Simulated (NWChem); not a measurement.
```json
[
 {"": "A", "SMILES": "[CH3][Al]([O][SiH3])[O][SiH3]", "formula": "CH9AlO2Si2", "geometry optimised at": "B3LYP/6-31G* (spherical d)"},
 {"": "B", "SMILES": "OCCO", "formula": "C2H6O2", "geometry optimised at": "PBE0/def2-SVP"},
 {"": "C", "SMILES": "[SiH]S", "formula": "SiH2S, singlet", "geometry optimised at": "PBE-D3(BJ)/def2-SVP"},
 {"": "D", "SMILES": "[NH]=[Mo]([F])(=[S])[Cl]", "formula": "MoNHSClF", "geometry optimised at": "PBE0/def2-SVP"}
]
```

Rank by dipole moment, lowest first, as NWChem gives it at RPBE/def2-SVP; def2 core potentials past Kr. Flexible species stand in one conformer each, which need not be the lowest.

C (0.78 D), A (1.09 D), D (1.93 D), B (2.43 D)
